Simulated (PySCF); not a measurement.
# C₄H₃BrN₂: NMR shieldings, spin-spin couplings, relativistic core levels, part 2 of 2

PySCF 2.14.0. Atoms count from 0.

## 8. NMR shieldings: PBE/pcJ-1 Br:dyall-v2z, spin-free

What the job is given:

```
{"job": {"kind": "hnmr", "xc": "PBE", "basis": {"default": "pcJ-1", "Br": "dyall-v2z"}, "rel": "sf"}, "charge": 0, "multiplicity": 1}
Br     2.318427    -0.361243    -0.189463
C      0.434035    -0.281109    -0.106323
N     -0.199701    -1.440551    -0.100399
C     -1.527724    -1.377752    -0.041140
C     -2.210496    -0.165558     0.013780
C     -1.422390     0.982654     0.000744
N     -0.094399     0.929553    -0.059622
H     -2.063028    -2.333879    -0.036327
H     -3.299083    -0.117472     0.063557
H     -1.871366     1.981588     0.040102
```

Level: PBE/pcJ-1 Br:dyall-v2z GIAO NMR shielding, spin-free X2C, Gaussian nuclei, gas phase.

Standard output:

```text
spin-free SCF
coarse grid: 45712 points
cycle   1  E = -2869.4490106977  dE =  9.757e-01  |g| = 5.367e-01  |ddm| = 3.204e+00
cycle   2  E = -2869.3231634408  dE =  1.258e-01  |g| = 8.942e-01  |ddm| = 1.113e+00
cycle   3  E = -2869.4928298616  dE = -1.697e-01  |g| = 1.681e-01  |ddm| = 7.547e-01
cycle   4  E = -2869.4979048497  dE = -5.075e-03  |g| = 8.590e-02  |ddm| = 2.279e-01
cycle   5  E = -2869.4993888464  dE = -1.484e-03  |g| = 4.614e-02  |ddm| = 1.160e-01
cycle   6  E = -2869.4998863424  dE = -4.975e-04  |g| = 9.862e-03  |ddm| = 4.016e-02
cycle   7  E = -2869.4999033197  dE = -1.698e-05  |g| = 2.070e-03  |ddm| = 8.555e-03
cycle   8  E = -2869.4999041920  dE = -8.722e-07  |g| = 1.336e-03  |ddm| = 3.641e-03
final grid: 96008 points
cycle   9  E = -2869.5001210395  dE =  1.042e-06  |g| = 2.790e-03  |ddm| = 4.252e-03
cycle  10  E = -2869.5001146837  dE =  6.356e-06  |g| = 5.656e-03  |ddm| = 7.503e-03
cycle  11  E = -2869.5001223405  dE = -7.657e-06  |g| = 1.035e-03  |ddm| = 5.500e-03
cycle  12  E = -2869.5001225407  dE = -2.003e-07  |g| = 4.489e-04  |ddm| = 1.212e-03
cycle  13  E = -2869.5001225841  dE = -4.340e-08  |g| = 1.093e-04  |ddm| = 4.459e-04
cycle  14  E = -2869.5001225863  dE = -2.202e-09  |g| = 1.174e-05  |ddm| = 7.976e-05
converged SCF energy = -2869.5001225863
check of the scalar solution
cycle   1  E = -2869.5001225863  dE = -2.870e+03  |FDS-SDF| = 1.174e-05
cycle   2  E = -2869.5001225863  dE =  5.593e-11  |FDS-SDF| = 2.324e-05
converged, E = -2869.5001225863

Field gradients (au) and densities at the nuclei (bohr^-3)
atom        Vxx        Vyy        Vzz        centre      nuclear mean
  0 Br    -3.0870    -4.8207     7.9077      40848.831      40788.897
  1 C      0.0680     0.1253    -0.1933        126.190        126.188
  2 N      0.4191     0.6200    -1.0392        205.160        205.155
  3 C     -0.0864    -0.2522     0.3386        126.219        126.216
  4 C     -0.0975    -0.1643     0.2618        126.181        126.179
  5 C     -0.0872    -0.2518     0.3390        126.219        126.217
  6 N      0.4186     0.6205    -1.0391        205.161        205.156
  7 H     -0.1341    -0.1502     0.2843          0.482          0.482
  8 H     -0.1387    -0.1591     0.2978          0.476          0.476
  9 H     -0.1341    -0.1501     0.2841          0.482          0.482
without picture change
  0 Br                           8.1758                     66307.756

Core orbital energies (eV)
atom   shell        mean    spread
  0 Br 1s       -13301.105   0.000
  0 Br 2s        -1730.207   0.000
  0 Br 3s         -236.855   0.000
  0 Br 4s          -20.256   0.000
  0 Br 2p        -1526.025   0.130
  0 Br 3p         -172.372   0.419
  0 Br 3d          -65.707   0.406

Shielding tensors (ppm)
atom      isotropic    diamagn.    paramagn.     s11        s22        s33       span
  0 Br     1647.23     3136.28    -1489.05     991.17    1184.85    2765.66    1774.49
  1 C        -4.49      250.76     -255.26     -66.24      13.50      39.27     105.51
  2 N       -82.88      330.37     -413.25    -315.97    -154.31     221.63     537.61
  3 C        17.42      250.77     -233.35     -89.62       7.21     134.67     224.29
  4 C        54.94      260.14     -205.19     -62.11      57.78     169.17     231.27
  5 C        17.39      250.79     -233.40     -89.70       7.22     134.66     224.36
  6 N       -83.17      330.33     -413.50    -316.38    -154.48     221.34     537.72
  7 H        22.83       28.14       -5.31      19.14      23.17      26.19       7.06
  8 H        24.46       29.31       -4.85      23.24      23.28      26.86       3.62
  9 H        22.83       28.86       -6.03      19.13      23.16      26.20       7.06
```

It took 24 s on 1 thread of Arm Neoverse V1, shared host; peak memory 1.3 GiB.

## 9. NMR shieldings: PBE/pcJ-1 Br:dyall-v2z, spin-free

Settings changed since step 8:

```diff
@@ -1,2 +1,2 @@
-{"job": {"kind": "hnmr", "xc": "PBE", "basis": {"default": "pcJ-1", "Br": "dyall-v2z"}, "rel": "sf"}, "charge": 0, "multiplicity": 1}
+{"job": {"kind": "hnmr", "xc": "PBE", "basis": {"default": "pcJ-1", "Br": "dyall-v2z"}, "rel": "sf", "two": true}, "charge": 0, "multiplicity": 1}
 Br     2.318427    -0.361243    -0.189463
```

With the program's defaults for keys left out, this is: PBE/pcJ-1 Br:dyall-v2z GIAO NMR shielding, X2C without spin-orbit coupling but with the spin-dependent field terms, Gaussian nuclei, gas phase.

Standard output:

```text
spin-free SCF
coarse grid: 45712 points
cycle   1  E = -2869.4490106977  dE =  9.757e-01  |g| = 5.367e-01  |ddm| = 3.204e+00
cycle   2  E = -2869.3231634408  dE =  1.258e-01  |g| = 8.942e-01  |ddm| = 1.113e+00
cycle   3  E = -2869.4928298616  dE = -1.697e-01  |g| = 1.681e-01  |ddm| = 7.547e-01
cycle   4  E = -2869.4979048497  dE = -5.075e-03  |g| = 8.590e-02  |ddm| = 2.279e-01
cycle   5  E = -2869.4993888464  dE = -1.484e-03  |g| = 4.614e-02  |ddm| = 1.160e-01
cycle   6  E = -2869.4998863424  dE = -4.975e-04  |g| = 9.862e-03  |ddm| = 4.016e-02
cycle   7  E = -2869.4999033197  dE = -1.698e-05  |g| = 2.070e-03  |ddm| = 8.555e-03
cycle   8  E = -2869.4999041920  dE = -8.722e-07  |g| = 1.336e-03  |ddm| = 3.641e-03
final grid: 96008 points
cycle   9  E = -2869.5001210395  dE =  1.042e-06  |g| = 2.790e-03  |ddm| = 4.252e-03
cycle  10  E = -2869.5001146837  dE =  6.356e-06  |g| = 5.656e-03  |ddm| = 7.503e-03
cycle  11  E = -2869.5001223405  dE = -7.657e-06  |g| = 1.035e-03  |ddm| = 5.500e-03
cycle  12  E = -2869.5001225407  dE = -2.003e-07  |g| = 4.489e-04  |ddm| = 1.212e-03
cycle  13  E = -2869.5001225841  dE = -4.340e-08  |g| = 1.093e-04  |ddm| = 4.459e-04
cycle  14  E = -2869.5001225863  dE = -2.202e-09  |g| = 1.174e-05  |ddm| = 7.976e-05
converged SCF energy = -2869.5001225863
two-component SCF
cycle   1  E = -2869.5001225861  dE = -2.870e+03  |FDS-SDF| = 1.174e-05
cycle   2  E = -2869.5001225860  dE =  1.396e-10  |FDS-SDF| = 2.324e-05
converged, E = -2869.5001225860

Field gradients (au) and densities at the nuclei (bohr^-3)
atom        Vxx        Vyy        Vzz        centre      nuclear mean
  0 Br    -3.0870    -4.8207     7.9077      40848.831      40788.897
  1 C      0.0680     0.1253    -0.1933        126.190        126.188
  2 N      0.4191     0.6200    -1.0392        205.160        205.155
  3 C     -0.0864    -0.2522     0.3386        126.219        126.216
  4 C     -0.0975    -0.1643     0.2618        126.181        126.179
  5 C     -0.0872    -0.2518     0.3390        126.219        126.217
  6 N      0.4186     0.6205    -1.0391        205.161        205.156
  7 H     -0.1341    -0.1502     0.2843          0.482          0.482
  8 H     -0.1387    -0.1591     0.2978          0.476          0.476
  9 H     -0.1341    -0.1501     0.2841          0.482          0.482
without picture change
  0 Br                           8.1758                     66307.756

Core orbital energies (eV)
atom   shell        mean    spread
  0 Br 1s       -13301.105   0.000
  0 Br 2s        -1730.207   0.000
  0 Br 3s         -236.855   0.000
  0 Br 4s          -20.256   0.000
  0 Br 2p1/2     -1526.106   0.000
  0 Br 2p3/2     -1525.984   0.017
  0 Br 3p1/2      -172.634   0.000
  0 Br 3p3/2      -172.240   0.049
  0 Br 3d3/2       -65.867   0.093
  0 Br 3d5/2       -65.601   0.278

Shielding tensors (ppm)
atom      isotropic    diamagn.    paramagn.     s11        s22        s33       span
  0 Br     1911.04     2983.59    -1072.55    1255.13    1449.00    3028.98    1773.85
  1 C        -3.32      249.88     -253.20     -65.02      14.62      40.44     105.46
  2 N       -80.76      328.91     -409.67    -313.74    -152.33     223.80     537.55
  3 C        18.54      249.88     -231.34     -88.46       8.33     135.75     224.20
  4 C        56.03      259.24     -203.21     -61.02      58.92     170.19     231.21
  5 C        18.51      249.90     -231.39     -88.54       8.34     135.74     224.28
  6 N       -81.05      328.87     -409.92    -314.15    -152.50     223.51     537.66
  7 H        22.82       28.14       -5.33      19.11      23.15      26.18       7.07
  8 H        24.45       29.31       -4.86      23.24      23.27      26.85       3.62
  9 H        22.81       28.86       -6.05      19.11      23.14      26.19       7.07
```

Wall time 51 s (1 thread of Arm Neoverse V1, shared host); peak memory 1.3 GiB.

## 10. Spin-spin couplings: PBE/pcJ-1 Br:dyall-v2z, spin-free

Settings changed since step 9:

```diff
@@ -1,2 +1,2 @@
-{"job": {"kind": "hnmr", "xc": "PBE", "basis": {"default": "pcJ-1", "Br": "dyall-v2z"}, "rel": "sf", "two": true}, "charge": 0, "multiplicity": 1}
+{"job": {"kind": "hj", "xc": "PBE", "basis": {"default": "pcJ-1", "Br": "dyall-v2z"}, "rel": "sf", "atoms": [0]}, "charge": 0, "multiplicity": 1}
 Br     2.318427    -0.361243    -0.189463
```

Level: PBE/pcJ-1 Br:dyall-v2z indirect spin-spin coupling, X2C without spin-orbit coupling, Gaussian nuclei, gas phase.

Standard output:

```text
spin-free SCF
coarse grid: 45712 points
cycle   1  E = -2869.4490106977  dE =  9.757e-01  |g| = 5.367e-01  |ddm| = 3.204e+00
cycle   2  E = -2869.3231634408  dE =  1.258e-01  |g| = 8.942e-01  |ddm| = 1.113e+00
cycle   3  E = -2869.4928298616  dE = -1.697e-01  |g| = 1.681e-01  |ddm| = 7.547e-01
cycle   4  E = -2869.4979048497  dE = -5.075e-03  |g| = 8.590e-02  |ddm| = 2.279e-01
cycle   5  E = -2869.4993888464  dE = -1.484e-03  |g| = 4.614e-02  |ddm| = 1.160e-01
cycle   6  E = -2869.4998863424  dE = -4.975e-04  |g| = 9.862e-03  |ddm| = 4.016e-02
cycle   7  E = -2869.4999033197  dE = -1.698e-05  |g| = 2.070e-03  |ddm| = 8.555e-03
cycle   8  E = -2869.4999041920  dE = -8.722e-07  |g| = 1.336e-03  |ddm| = 3.641e-03
final grid: 96008 points
cycle   9  E = -2869.5001210395  dE =  1.042e-06  |g| = 2.790e-03  |ddm| = 4.252e-03
cycle  10  E = -2869.5001146837  dE =  6.356e-06  |g| = 5.656e-03  |ddm| = 7.503e-03
cycle  11  E = -2869.5001223405  dE = -7.657e-06  |g| = 1.035e-03  |ddm| = 5.500e-03
cycle  12  E = -2869.5001225407  dE = -2.003e-07  |g| = 4.489e-04  |ddm| = 1.212e-03
cycle  13  E = -2869.5001225841  dE = -4.340e-08  |g| = 1.093e-04  |ddm| = 4.459e-04
cycle  14  E = -2869.5001225863  dE = -2.202e-09  |g| = 1.174e-05  |ddm| = 7.976e-05
converged SCF energy = -2869.5001225863
two-component SCF
cycle   1  E = -2869.5001225861  dE = -2.870e+03  |FDS-SDF| = 1.174e-05
cycle   2  E = -2869.5001225860  dE =  1.396e-10  |FDS-SDF| = 2.324e-05
converged, E = -2869.5001225860

Indirect spin-spin couplings
  i        j     bonds      J/Hz   K/1e19 T2/J   anisotropy/Hz
  0  79Br   1  13C    1     -213.51     -281.12       301.4
  0  79Br   2  15N    2      -19.00       62.05       -70.2
  0  79Br   3  13C    3        4.16        5.48        27.1
  0  79Br   4  13C    4        4.75        6.26       -14.2
  0  79Br   5  13C    3        4.25        5.60        27.1
  0  79Br   6  15N    2      -19.11       62.41       -70.2
  0  79Br   7   1H    4        0.40        0.13         1.6
  0  79Br   8   1H    5        4.39        1.45        -5.4
  0  79Br   9   1H    4        0.40        0.13         1.6
```

Wall time 38 s (1 thread of Arm Neoverse V1, shared host); peak memory 1.2 GiB.

## 11. NMR shieldings: PBE/pcJ-1 Br:dyall-v2z (no two-electron spin-orbit screening), spin–orbit

Settings changed since step 10:

```diff
@@ -1,2 +1,2 @@
-{"job": {"kind": "hj", "xc": "PBE", "basis": {"default": "pcJ-1", "Br": "dyall-v2z"}, "rel": "sf", "atoms": [0]}, "charge": 0, "multiplicity": 1}
+{"job": {"kind": "hnmr", "xc": "PBE", "basis": {"default": "pcJ-1", "Br": "dyall-v2z"}, "rel": "so", "snso": false}, "charge": 0, "multiplicity": 1}
 Br     2.318427    -0.361243    -0.189463
```

Method: PBE/pcJ-1 Br:dyall-v2z GIAO NMR shielding, X2C with spin-orbit coupling, one-electron part alone, Gaussian nuclei, gas phase.

Standard output:

```text
spin-free SCF
coarse grid: 45712 points
cycle   1  E = -2869.4490106977  dE =  9.757e-01  |g| = 5.367e-01  |ddm| = 3.204e+00
cycle   2  E = -2869.3231634408  dE =  1.258e-01  |g| = 8.942e-01  |ddm| = 1.113e+00
cycle   3  E = -2869.4928298616  dE = -1.697e-01  |g| = 1.681e-01  |ddm| = 7.547e-01
cycle   4  E = -2869.4979048497  dE = -5.075e-03  |g| = 8.590e-02  |ddm| = 2.279e-01
cycle   5  E = -2869.4993888464  dE = -1.484e-03  |g| = 4.614e-02  |ddm| = 1.160e-01
cycle   6  E = -2869.4998863424  dE = -4.975e-04  |g| = 9.862e-03  |ddm| = 4.016e-02
cycle   7  E = -2869.4999033197  dE = -1.698e-05  |g| = 2.070e-03  |ddm| = 8.555e-03
cycle   8  E = -2869.4999041920  dE = -8.722e-07  |g| = 1.336e-03  |ddm| = 3.641e-03
final grid: 96008 points
cycle   9  E = -2869.5001210395  dE =  1.042e-06  |g| = 2.790e-03  |ddm| = 4.252e-03
cycle  10  E = -2869.5001146837  dE =  6.356e-06  |g| = 5.656e-03  |ddm| = 7.503e-03
cycle  11  E = -2869.5001223405  dE = -7.657e-06  |g| = 1.035e-03  |ddm| = 5.500e-03
cycle  12  E = -2869.5001225407  dE = -2.003e-07  |g| = 4.489e-04  |ddm| = 1.212e-03
cycle  13  E = -2869.5001225841  dE = -4.340e-08  |g| = 1.093e-04  |ddm| = 4.459e-04
cycle  14  E = -2869.5001225863  dE = -2.202e-09  |g| = 1.174e-05  |ddm| = 7.976e-05
converged SCF energy = -2869.5001225863
two-component SCF
cycle   1  E = -2869.4247048187  dE = -2.869e+03  |FDS-SDF| = 2.327e+01
cycle   2  E = -2869.5887725177  dE = -1.641e-01  |FDS-SDF| = 9.024e-03
cycle   3  E = -2869.5887722210  dE =  2.967e-07  |FDS-SDF| = 3.276e-03
cycle   4  E = -2869.5887713093  dE =  9.117e-07  |FDS-SDF| = 2.886e-03
cycle   5  E = -2869.5887725461  dE = -1.237e-06  |FDS-SDF| = 1.366e-03
cycle   6  E = -2869.5887729738  dE = -4.277e-07  |FDS-SDF| = 1.542e-04
cycle   7  E = -2869.5887729781  dE = -4.333e-09  |FDS-SDF| = 5.958e-05
converged, E = -2869.5887729781

Field gradients (au) and densities at the nuclei (bohr^-3)
atom        Vxx        Vyy        Vzz        centre      nuclear mean
  0 Br    -3.0822    -4.8137     7.8960      40852.578      40792.645
  1 C      0.0669     0.1258    -0.1928        126.191        126.188
  2 N      0.4190     0.6201    -1.0391        205.160        205.155
  3 C     -0.0865    -0.2521     0.3386        126.219        126.216
  4 C     -0.0974    -0.1642     0.2617        126.181        126.179
  5 C     -0.0872    -0.2517     0.3389        126.219        126.217
  6 N      0.4185     0.6206    -1.0390        205.161        205.156
  7 H     -0.1342    -0.1502     0.2843          0.482          0.482
  8 H     -0.1387    -0.1591     0.2978          0.476          0.476
  9 H     -0.1341    -0.1501     0.2841          0.482          0.482
without picture change
  0 Br                           8.1603                     66307.138

Core orbital energies (eV)
atom   shell        mean    spread
  0 Br 1s       -13300.902   0.000
  0 Br 2s        -1730.168   0.000
  0 Br 3s         -236.847   0.000
  0 Br 4s          -20.254   0.000
  0 Br 2p1/2     -1559.578   0.000
  0 Br 2p3/2     -1509.685   0.083
  0 Br 3p1/2      -177.232   0.000
  0 Br 3p3/2      -170.008   0.261
  0 Br 3d3/2       -66.590   0.270
  0 Br 3d5/2       -65.116   0.361

Shielding tensors (ppm)
atom      isotropic    diamagn.    paramagn.     s11        s22        s33       span
  0 Br     1979.73     2986.56    -1006.83    1367.92    1590.76    2980.50    1612.58
  1 C        17.75      249.97     -232.22     -64.58      39.34      78.49     143.07
  2 N       -83.69      328.91     -412.60    -315.49    -154.70     219.11     534.60
  3 C        18.70      249.88     -231.18     -89.63       8.87     136.86     226.48
  4 C        55.72      259.23     -203.51     -61.86      59.01     170.01     231.87
  5 C        18.67      249.90     -231.24     -89.71       8.88     136.83     226.54
  6 N       -84.02      328.87     -412.89    -315.91    -154.90     218.75     534.66
  7 H        22.82       28.14       -5.32      19.22      23.13      26.11       6.89
  8 H        24.39       29.30       -4.91      23.12      23.18      26.86       3.74
  9 H        22.82       28.86       -6.04      19.22      23.12      26.11       6.89
```

It took 59 s on 1 thread of Arm Neoverse V1, shared host; peak memory 1.3 GiB.

From this job:

```
                       quantity       value
energy from spin-orbit coupling  -0.0887 Eh
```

## 12. Shieldings side by side

```csv
run,Br0,C1,N6,N2,C3,C5,C4,time
"step 3, PBE/pcJ-1 Br:dyall-v2z, spin–orbit",1975.9,16.6,-83.8,-83.5,18.7,18.7,55.8,74 s
"step 6, PBE/pcJ-1 Br:dyall-v2z, non-relativistic",1684.0,-3.2,-83.3,-83.0,17.5,17.4,54.9,19 s
"step 8, PBE/pcJ-1 Br:dyall-v2z, spin-free",1647.2,-4.5,-83.2,-82.9,17.4,17.4,54.9,24 s
"step 9, PBE/pcJ-1 Br:dyall-v2z, spin-free with spin-dependent field terms",1911.0,-3.3,-81.0,-80.8,18.5,18.5,56.0,51 s
"step 11, PBE/pcJ-1 Br:dyall-v2z (no two-electron spin-orbit screening), spin–orbit (one-electron part alone)",1979.7,17.8,-84.0,-83.7,18.7,18.7,55.7,59 s
```

## 13. Outcome

The summary covers parts 1 to 2.

| quantity | value |
| --- | --- |
| point group | C2v |
| rotational constants (main isotopes) | 6.14, 1.06, 0.91 GHz |
| energy from spin-orbit coupling (step 3, PBE/pcJ-1 Br:dyall-v2z, spin–orbit) | -0.0783 Eh |
| shieldings (step 3, PBE/pcJ-1 Br:dyall-v2z, spin–orbit) | Br0 1975.9, C1 16.6, N2 -83.5, C3 18.7, C4 55.8, C5 18.7, N6 -83.8 ppm |
| energy from spin-orbit coupling (step 4, PBE/pcJ-1 Br:dyall-v2z, spin–orbit) | -0.0783 Eh |
| largest reduced coupling (step 4, PBE/pcJ-1 Br:dyall-v2z, spin–orbit) | Br0–C1: J = -189.9 Hz, K = -250·10¹⁹ T²/J |
| Br0 3d5/2 binding energy (step 5, PBE/pcJ-1 Br:dyall-v2z, spin–orbit) | 75.9 eV, 3d3/2 76.9 eV |
| energy from spin-orbit coupling (step 5, PBE/pcJ-1 Br:dyall-v2z, spin–orbit) | -0.0783 Eh |
| shieldings (step 6, PBE/pcJ-1 Br:dyall-v2z, non-relativistic) | Br0 1684.0, C1 -3.2, N2 -83.0, C3 17.5, C4 54.9, C5 17.4, N6 -83.3 ppm |
| largest reduced coupling (step 7, PBE/pcJ-1 Br:dyall-v2z, non-relativistic) | Br0–C1: J = -181.3 Hz, K = -239·10¹⁹ T²/J |
| shieldings (step 8, PBE/pcJ-1 Br:dyall-v2z, spin-free) | Br0 1647.2, C1 -4.5, N2 -82.9, C3 17.4, C4 54.9, C5 17.4, N6 -83.2 ppm |
| shieldings (step 9, PBE/pcJ-1 Br:dyall-v2z, spin-free with spin-dependent field terms) | Br0 1911.0, C1 -3.3, N2 -80.8, C3 18.5, C4 56.0, C5 18.5, N6 -81.0 ppm |
| largest reduced coupling (step 10, PBE/pcJ-1 Br:dyall-v2z, spin-free) | Br0–C1: J = -213.5 Hz, K = -281·10¹⁹ T²/J |
| energy from spin-orbit coupling (step 11, PBE/pcJ-1 Br:dyall-v2z (no two-electron spin-orbit screening), spin–orbit (one-electron part alone)) | -0.0887 Eh |
| shieldings (step 11, PBE/pcJ-1 Br:dyall-v2z (no two-electron spin-orbit screening), spin–orbit (one-electron part alone)) | Br0 1979.7, C1 17.8, N2 -83.7, C3 18.7, C4 55.7, C5 18.7, N6 -84.0 ppm |

In words: The optimisation took 6 steps and gained 0.131 eV; among the close pairs (by a distance rule), N2–C3 changed most, from 1.270 to 1.331 Å. In step 3, Br0 has the widest tensor, 1622 ppm. Br0 moves most between the runs, by 333 ppm; the labels say what changes from run to run.
